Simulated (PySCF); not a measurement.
**MP2/x2c-TZVPPall (sfX2C) run of CH4FGa (SMILES [CH3][GaH][F])**

What is the vertical ionisation energy of CH4FGa at MP2/x2c-TZVPPall (sfX2C)? 

Program for the calculation: PySCF 2.14.0.

### Step 1. The structure to begin with

CH4FGa has 7 atoms, charge 0, and is taken as a singlet. As SMILES, `[CH3][GaH][F]`. Geometry: relaxed at PBE0-D4/def2-TZVP.

Bond lengths: C1–Ga2 1.950 Å, Ga2–F3 1.767 Å, C1–H4 1.093 Å, C1–H5 1.091 Å, C1–H6 1.091 Å, Ga2–H7 1.559 Å. Angles: C1–Ga2–F3 114.1°, C1–Ga2–H7 133.5°, F3–Ga2–H7 112.5°, Ga2–C1–H4 109.4°, Ga2–C1–H5 110.1°, Ga2–C1–H6 111.7°, H4–C1–H5 108.0°, H4–C1–H6 107.9°, H5–C1–H6 109.6°.

### Step 2. A single-point energy at MP2/x2c-TZVPPall (sfX2C)

The input, calc.py:

```python
from pyscf import gto, scf, mp

mol = gto.Mole()
mol.atom = [
    ('C', (-0.636400, 0.652900, -0.190800)),
    ('Ga', (0.635100, -0.796500, 0.098700)),
    ('F', (1.908900, -0.415700, 1.262200)),
    ('H', (-1.465200, 0.555000, 0.515700)),
    ('H', (-0.154100, 1.614900, -0.013500)),
    ('H', (-1.050800, 0.631100, -1.199700)),
    ('H', (0.762400, -2.241700, -0.472600)),
]
mol.basis = 'x2c-tzvppall'
mol.verbose = 3
mol.max_memory = 1860
mol.build()

mf = scf.RHF(mol)
mf = mf.sfx2c1e()
mf.conv_tol = 1e-10
mf.kernel()
if not mf.converged:
    mf = mf.newton().run(mf.mo_coeff, mf.mo_occ)

pt = mp.MP2(mf, frozen=11).run()
etot = pt.e_tot
print('E(%s) = %.9f' % ('MP2', etot))
```

Run with:

```
$ OMP_NUM_THREADS=1 python calc.py
```

Log:

```text
converged SCF energy = -2082.03790402767
E(RMP2) = -2082.71251747879  E_corr = -0.67461345111853
E(SCS-RMP2) = -2082.69380932938  E_corr = -0.655905301709673
E(MP2) = -2082.712517479
```

Run time: 12 s. Hardware: 1 thread of Intel Xeon Platinum 8488C (Sapphire Rapids), shared host; peak memory 1.1 GiB.

### Step 3. The doublet cation, same level

The input, input.py:

```python
from pyscf import gto, mp

system = gto.Mole()
system.atom = '''
C     -0.636400     0.652900    -0.190800
Ga     0.635100    -0.796500     0.098700
F      1.908900    -0.415700     1.262200
H     -1.465200     0.555000     0.515700
H     -0.154100     1.614900    -0.013500
H     -1.050800     0.631100    -1.199700
H      0.762400    -2.241700    -0.472600
'''
system.basis = 'x2c-tzvppall'
system.charge = 1
system.spin = 1
system.verbose = 3
system.max_memory = 1860
system.build()

hf = system.UHF()
hf = hf.x2c()
hf.conv_tol = 1e-10
hf.kernel()
if not hf.converged:
    hf = hf.newton().run(hf.mo_coeff, hf.mo_occ)

pt = mp.MP2(hf, frozen=11).run()
e_tot = pt.e_tot
print('Final energy', e_tot)
```

Run with:

```
$ OMP_NUM_THREADS=1 python input.py
```

Log:

```text
converged SCF energy = -2081.66346850753  <S^2> = 0.80235992  2S+1 = 2.0516919
E(UMP2) = -2082.30170661051  E_corr = -0.63823810298097
E(SCS-UMP2) = -2082.28322804856  E_corr = -0.619759541031077
Final energy -2082.301706610509
```

Run time: 48 s. Hardware: 1 thread of Intel Xeon Platinum 8488C (Sapphire Rapids), shared host; peak memory 1.5 GiB.

### Step 4. Summary of results

Level: MP2/x2c-TZVPPall (sfX2C), 11 core orbitals frozen.

```
                                                                  quantity           value
                                              singlet CH4FGa: total energy  -2082.71252 Eh
                      singlet CH4FGa: dipole moment (Hartree–Fock density)          2.89 D
                       singlet CH4FGa: HOMO energy (Hartree–Fock orbitals)       -11.52 eV
                       singlet CH4FGa: LUMO energy (Hartree–Fock orbitals)         1.64 eV
                     singlet CH4FGa: HOMO–LUMO gap (Hartree–Fock orbitals)        13.16 eV
              singlet CH4FGa: correlation energy (11 core orbitals frozen)      -674.6 mEh
                                              doublet cation: total energy  -2082.30171 Eh
doublet cation: HOMO energy (Hartree–Fock orbitals) (highest over α and β)       -19.12 eV
 doublet cation: LUMO energy (Hartree–Fock orbitals) (lowest over α and β)        -8.95 eV
              doublet cation: correlation energy (11 core orbitals frozen)      -638.2 mEh
                         doublet cation: ⟨S²⟩ of the reference determinant           0.802
                        vertical ionisation energy (to the doublet cation)       11.179 eV
```

What this shows: Removing an electron at fixed nuclei costs 11.18 eV (1079 kJ/mol). Mulliken charges (singlet CH4FGa) of the mean-field density run from -0.53 on F3 to +0.86 on Ga2. Mulliken charges (doublet cation) of the mean-field density run from -0.42 on F3 to +0.96 on Ga2; they depend strongly on the basis.
